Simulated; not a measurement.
# K2BrF6: a short molecular-dynamics run

What does K2BrF6 do over 30 steps of 1 fs under a Nosé-Hoover thermostat at 300 K? The cell is a defect cell of 9 atoms, taken as it stands, without a relaxation.

All numbers below are computed with an electronic-structure code (DFT PBE, plane waves, PAW, scalar-relativistic, no spin polarisation).

### 1 The system as given

The cell holds 9 atoms (BrF6K2): a = 6.092 Å, b = 6.076 Å, c = 4.915 Å, α = 90.94°, β = 89.30°, γ = 58.56°.

As a file:

```
K Br F
1.0
     2.98296    5.31136    0.03748
    -2.96714    5.30223   -0.05016
     0.07126   -0.00595    4.91439
K Br F
2 1 6
Direct
  0.32063 0.34542 0.69558
  0.64261 0.69581 0.28929
  0.00004 0.00024 0.98565
  0.13360 0.16592 0.21538
  0.66292 0.16556 0.22371
  0.16534 0.68424 0.21887
  0.32195 0.84512 0.78349
  0.85072 0.85190 0.79848
  0.86273 0.30481 0.75510
```

### 2 Molecular dynamics

input.yaml reads:

```yaml
crystal:
  lattice:
    - [2.982958, 5.311363, 0.037482]
    - [-2.967139, 5.30223, -0.050163]
    - [0.071264, -0.005953, 4.914393]
  atoms:
    - { symbol: K, position: [0.320627, 0.345423, 0.695584] }
    - { symbol: K, position: [0.642612, 0.695808, 0.289293] }
    - { symbol: Br, position: [4.1e-05, 0.000245, 0.98565] }
    - { symbol: F, position: [0.133602, 0.165919, 0.215385] }
    - { symbol: F, position: [0.662916, 0.165558, 0.223713] }
    - { symbol: F, position: [0.165335, 0.684243, 0.218875] }
    - { symbol: F, position: [0.321952, 0.845119, 0.783494] }
    - { symbol: F, position: [0.850719, 0.851899, 0.798481] }
    - { symbol: F, position: [0.862727, 0.304808, 0.755098] }
kpoints:
  mp_grid: { grid: [3, 3, 3] }
magnetization:
  spin_polarized: false
scf:
  occupations: { method: gaussian, width: 0.1 }
hamiltonian:
  pseudopotentials: { kind: paw }
  xc: pbe
basis:
  ecutwfc: 420
md:
  timestep: 1.0
  n_steps: 30
  ensemble: nvt_nose_hoover
  temperature: 300.0
  initial_velocities: maxwell_boltzmann
  seed: 744350
```

Launch:

```
$ dft run input.yaml --threads 2 --pin off --max-ram 2560MiB --backend cpu --events-out ev --progress --plain --runs-dir out
```

The log of the run, shortened:

```text
Warning: md: disabling space-group detection — thermal motion breaks the input geometry's symmetry, so no spatial operation reduces the k-mesh or symmetrises the density; time reversal is kept, so that k and −k are solved as one point where they differ and the mesh holds both, and exact [...]
Warning: RAYON_NUM_THREADS=2 ignored (pool sized by the plan → 2); use --threads N
[...]
Pseudopotentials: kind: paw
Pseudopotential: K, paw, valence charge 9, recommended cutoff 420 eV (normal), K.paw
Pseudopotential: Br, paw, valence charge 7, recommended cutoff 420 eV (normal), Br.paw
Pseudopotential: F, paw, valence charge 7, recommended cutoff 420 eV (normal), F.paw
Functional definition: PBE
[...]
Crystal: 9 atoms, lattice volume = 155.143 Å³
Basis set: ecut = 420 eV, 3031 PW (Γ), exchange–correlation on 90×90×72 points (8 copies of the dense FFT grid, shifted against one another)
Bands: 43, of which v1, the nominal top of the filled ones, is band 34 counted from 1 (33 counted from 0)
Symmetry: 1 space group operations
k-points: 14 of 27 (time reversal used)
[...]
SCF iter   1: F=—  HF=-10706.736703 eV  |F-HF|=—  |Δ(HF+E_count)|=         —  Δρ=9.03e-3  dr2=9.39e-2  ethr=1.77e-3  ⟨swp⟩=7.2  Hψ=2890  notcnv=0  defer=16
[...]
md step     0: t =     0.00 fs  T =   300.0 K  F+E_penalty+E_count = -10706.72360713 eV  E_kin = 0.310224 eV  conserved = -10706.41338314 eV  (18 SCF iters)
[...]
SCF iter  11: F=—  HF=-10706.739208 eV  |F-HF|=—  |Δ(HF+E_count)|=   2.14e-9  Δρ=8.44e-6  dr2=8.73e-8  ethr=3.73e-10  ⟨swp⟩=2.3  Hψ=875  notcnv=0
```

### 3 The log goes on

The log, continued, shortened:

```text
SCF iter  12: F=—  HF=-10706.739208 eV  |F-HF|=—  |Δ(HF+E_count)|=   5.87e-9  Δρ=3.01e-6  dr2=1.28e-8  ethr=1.30e-10  ⟨swp⟩=1.3  Hψ=636  notcnv=0
[...]
md step     1: t =     1.00 fs  T =   315.1 K  F+E_penalty+E_count = -10706.73920757 eV  E_kin = 0.325798 eV  conserved = -10706.41340903 eV  (13 SCF iters)
[...]
md step     8: t =     8.00 fs  T =   580.5 K  F+E_penalty+E_count = -10707.01501439 eV  E_kin = 0.600311 eV  conserved = -10706.41395707 eV  (3 SCF iters)
[...]
md step    15: t =    15.00 fs  T =   823.4 K  F+E_penalty+E_count = -10707.27456850 eV  E_kin = 0.851454 eV  conserved = -10706.41423014 eV  (5 SCF iters)
[...]
md step    22: t =    22.00 fs  T =   826.3 K  F+E_penalty+E_count = -10707.30099287 eV  E_kin = 0.854464 eV  conserved = -10706.41402515 eV  (3 SCF iters)
[...]
md step    30: t =    30.00 fs  T =   693.3 K  F+E_penalty+E_count = -10707.20372869 eV  E_kin = 0.716878 eV  conserved = -10706.41378212 eV  (10 SCF iters)
SCF converged after 10 iterations
Free energy (F): -10707.203729 eV
[...]
E sigma→0 (E₀):  -10707.190298 eV
Entropy (-TS):   -0.026862 eV (-2.985 meV/atom)
Fermi energy:    2.435297 eV
[...]
--- Forces (eV/Å), atoms counted from 1 ---
  atom   1  K      0.00386517     0.02309928     0.10142485
  atom   2  K     -0.09208136    -0.14633021     0.01075294
  atom   3  Br     0.32121234    -0.09137748    -0.21767076
  atom   4  F      0.13576410    -0.56398032    -0.34924365
  atom   5  F      0.00086386    -0.03749383    -0.21863010
  atom   6  F     -0.88788877     0.67532703    -0.70126607
  atom   7  F     -0.39207237    -0.27219165     0.36265219
  atom   8  F     -0.16928180     1.34959663     0.41726142
[...]
--- MD trajectory: 30 steps, t = 0.0 → 30.0 fs ---
  final state: T = 693.3 K   F+E_penalty+E_count = -10707.20372869 eV   E_kin = 0.716878 eV
  conserved energy: peak-to-peak 8.483e-4 eV (9.426e-5 eV/atom) over 30.0 fs
```

Run time: 3 min. Hardware: 2 threads of Arm Neoverse N1, shared host; peak memory 0.46 GiB.

### 4 Frames and traces

The trajectory, every 3 steps (energies from step 0); msd is the mean square displacement from the start, the centre of mass held:

| time (fs) | T (K) | potential energy change (meV/atom) | conserved energy change (meV/atom) | msd F (Å²) | msd K (Å²) | msd Br (Å²) |
| --- | --- | --- | --- | --- | --- | --- |
| 0.0 | 300 | 0.0 | 0.00 | 0.000 | 0.000 | 0.000 |
| 3.0 | 368 | -7.8 | -0.02 | 0.000 | 0.000 | 0.000 |
| 6.0 | 488 | -21.7 | -0.04 | 0.002 | 0.001 | 0.000 |
| 9.0 | 626 | -37.7 | -0.07 | 0.004 | 0.002 | 0.000 |
| 12.0 | 746 | -51.7 | -0.09 | 0.009 | 0.003 | 0.001 |
| 15.0 | 823 | -61.2 | -0.09 | 0.016 | 0.005 | 0.001 |
| 18.0 | 852 | -65.4 | -0.09 | 0.025 | 0.008 | 0.002 |
| 21.0 | 838 | -65.0 | -0.08 | 0.037 | 0.011 | 0.002 |
| 24.0 | 797 | -61.8 | -0.06 | 0.050 | 0.014 | 0.003 |
| 27.0 | 744 | -57.4 | -0.05 | 0.065 | 0.018 | 0.004 |
| 30.0 | 693 | -53.3 | -0.04 | 0.080 | 0.022 | 0.005 |

time (fs), T (K) and a bar:
```
      0.0        300 
      1.0        315 #
      3.0        368 ####
      4.0        403 ######
      5.0        444 ########
      7.0        534 #############
      8.0        581 ###############
      9.0        626 ##################
     10.0        670 ####################
     12.0        746 ########################
     13.0        777 ##########################
     14.0        803 ###########################
     16.0        838 #############################
     17.0        847 ##############################
     18.0        852 ##############################
     20.0        846 ##############################
     21.0        838 #############################
     22.0        826 #############################
     23.0        812 ############################
     25.0        779 ##########################
     26.0        762 #########################
     27.0        744 ########################
     29.0        709 ######################
     30.0        693 #####################
```

### 5 Positions and forces

Extended XYZ, with forces in eV/Å:

```xyz
9
Lattice="2.983 5.311 0.037 -2.967 5.302 -0.050 0.071 -0.006 4.914" Properties=species:S:1:pos:R:3:forces:R:3 pbc="T T T" time_fs=4.0 T=403 dE=-0.1072
K    -0.012    3.545    3.419    0.062    0.049    0.033
K    -0.111    7.107    1.399    0.091   -0.118   -0.076
Br    0.065   -0.012    4.840   -0.940    0.526    2.058
F    -0.070    1.590    1.054    0.123    0.421   -0.119
F     1.474    4.411    1.124   -0.725   -0.463    0.227
F    -1.517    4.485    1.047    0.605   -0.368    0.197
F    -1.479    6.182    3.806    1.838    1.123   -0.947
F     0.064    9.012    3.924    0.011   -1.688   -0.949
F     1.698    6.209    3.751   -1.066    0.519   -0.425
9
Lattice="2.983 5.311 0.037 -2.967 5.302 -0.050 0.071 -0.006 4.914" Properties=species:S:1:pos:R:3:forces:R:3 pbc="T T T" time_fs=8.0 T=581 dE=-0.2914
K    -0.004    3.560    3.426    0.054    0.039    0.041
K    -0.095    7.113    1.386    0.071   -0.130   -0.069
Br    0.059   -0.019    4.841   -0.651    0.593    1.714
F    -0.060    1.595    1.052    0.124    0.204   -0.243
F     1.441    4.422    1.134   -0.636   -0.369    0.109
F    -1.507    4.463    1.047    0.339   -0.175   -0.061
F    -1.451    6.187    3.785    1.496    0.842   -0.640
F     0.062    8.980    3.928   -0.018   -1.271   -0.707
F     1.665    6.229    3.770   -0.779    0.268   -0.143
9
Lattice="2.983 5.311 0.037 -2.967 5.302 -0.050 0.071 -0.006 4.914" Properties=species:S:1:pos:R:3:forces:R:3 pbc="T T T" time_fs=11.0 T=710 dE=-0.4273
K     0.002    3.572    3.431    0.048    0.034    0.049
K    -0.083    7.117    1.377    0.053   -0.136   -0.062
Br    0.053   -0.023    4.843   -0.416    0.563    1.361
F    -0.052    1.600    1.050    0.127    0.021   -0.338
F     1.412    4.427    1.142   -0.557   -0.300    0.024
F    -1.498    4.445    1.047    0.107   -0.010   -0.256
F    -1.422    6.195    3.765    1.173    0.614   -0.392
F     0.060    8.949    3.927   -0.047   -0.821   -0.469
F     1.635    6.245    3.783   -0.488    0.037    0.083
9
Lattice="2.983 5.311 0.037 -2.967 5.302 -0.050 0.071 -0.006 4.914" Properties=species:S:1:pos:R:3:forces:R:3 pbc="T T T" time_fs=15.0 T=823 dE=-0.5510
K     0.010    3.587    3.438    0.038    0.029    0.063
K    -0.067    7.122    1.364    0.025   -0.141   -0.052
Br    0.045   -0.028    4.849   -0.130    0.456    0.889
F    -0.040    1.607    1.044    0.135   -0.215   -0.440
F     1.371    4.433    1.153   -0.448   -0.220   -0.070
F    -1.486    4.422    1.046   -0.200    0.210   -0.481
F    -1.376    6.210    3.736    0.735    0.333   -0.098
F     0.057    8.903    3.922   -0.088   -0.176   -0.155
F     1.593    6.267    3.802   -0.068   -0.275    0.345
9
Lattice="2.983 5.311 0.037 -2.967 5.302 -0.050 0.071 -0.006 4.914" Properties=species:S:1:pos:R:3:forces:R:3 pbc="T T T" time_fs=19.0 T=851 dE=-0.5910
K     0.018    3.602    3.445    0.028    0.026    0.076
K    -0.050    7.126    1.351   -0.005   -0.144   -0.040
Br    0.037   -0.032    4.856    0.091    0.320    0.492
F    -0.027    1.612    1.034    0.143   -0.412   -0.498
F     1.325    4.436    1.164   -0.339   -0.158   -0.136
F    -1.475    4.400    1.040   -0.472    0.404   -0.644
F    -1.323    6.228    3.707    0.348    0.105    0.119
F     0.054    8.855    3.916   -0.125    0.407    0.101
F     1.551    6.286    3.824    0.331   -0.549    0.530
9
Lattice="2.983 5.311 0.037 -2.967 5.302 -0.050 0.071 -0.006 4.914" Properties=species:S:1:pos:R:3:forces:R:3 pbc="T T T" time_fs=22.0 T=826 dE=-0.5774
K     0.024    3.613    3.450    0.021    0.024    0.085
K    -0.038    7.129    1.341   -0.028   -0.145   -0.029
Br    0.031   -0.035    4.863    0.206    0.214    0.254
F    -0.017    1.614    1.024    0.145   -0.517   -0.504
F     1.290    4.438    1.171   -0.250   -0.118   -0.171
F    -1.469    4.386    1.033   -0.637    0.517   -0.714
F    -1.282    6.241    3.685    0.097   -0.031    0.231
F     0.050    8.821    3.912   -0.145    0.764    0.241
F     1.521    6.298    3.842    0.590   -0.708    0.606
9
Lattice="2.983 5.311 0.037 -2.967 5.302 -0.050 0.071 -0.006 4.914" Properties=species:S:1:pos:R:3:forces:R:3 pbc="T T T" time_fs=26.0 T=762 dE=-0.5296
K     0.032    3.629    3.458    0.012    0.023    0.095
K    -0.022    7.133    1.329   -0.059   -0.146   -0.012
Br    0.023   -0.038    4.871    0.294    0.066   -0.003
F    -0.002    1.613    1.008    0.138   -0.584   -0.456
F     1.241    4.439    1.179   -0.117   -0.070   -0.204
F    -1.466    4.371    1.018   -0.792    0.614   -0.735
F    -1.228    6.259    3.659   -0.184   -0.174    0.324
F     0.045    8.782    3.909   -0.159    1.119    0.361
F     1.485    6.308    3.871    0.868   -0.849    0.630
9
Lattice="2.983 5.311 0.037 -2.967 5.302 -0.050 0.071 -0.006 4.914" Properties=species:S:1:pos:R:3:forces:R:3 pbc="T T T" time_fs=30.0 T=693 dE=-0.4801
K     0.040    3.644    3.466    0.004    0.023    0.101
K    -0.006    7.135    1.316   -0.092   -0.146    0.011
Br    0.016   -0.040    4.879    0.321   -0.091   -0.218
F     0.013    1.607    0.988    0.136   -0.564   -0.349
F     1.192    4.440    1.185    0.001   -0.037   -0.219
F    -1.469    4.361    0.997   -0.888    0.675   -0.701
F    -1.176    6.276    3.635   -0.392   -0.272    0.363
F     0.038    8.753    3.908   -0.169    1.350    0.417
F     1.457    6.312    3.905    1.080   -0.937    0.595
```

### 6 Results

```
                              quantity                          value
                                length               30 steps of 1 fs
      temperature, first and last step                  300 and 693 K
              temperature, second half  mean 796 K, from 693 to 852 K
         potential energy, second half    -61 meV/atom from the start
largest change of the conserved energy                  0.09 meV/atom
 mean square displacement, second half  F 0.045, K 0.013, Br 0.003 Å²
```

Against a set 300 K the second half averages 796 K, going from 823 to 693 K over that half; the potential energy of that half lies 61 meV/atom under the start, and the run is not yet in equilibrium. The conserved energy strays from its start by at most 0.09 meV/atom, 0.1 % of the mean kinetic energy, which is good for a step of 1 fs. No atom gets farther than 0.38 Å from its start, with the drift of the whole removed, against a typical spacing of 2.0 Å. A run of 30 fs with 9 atoms shows the motion but fixes no equilibrium value.
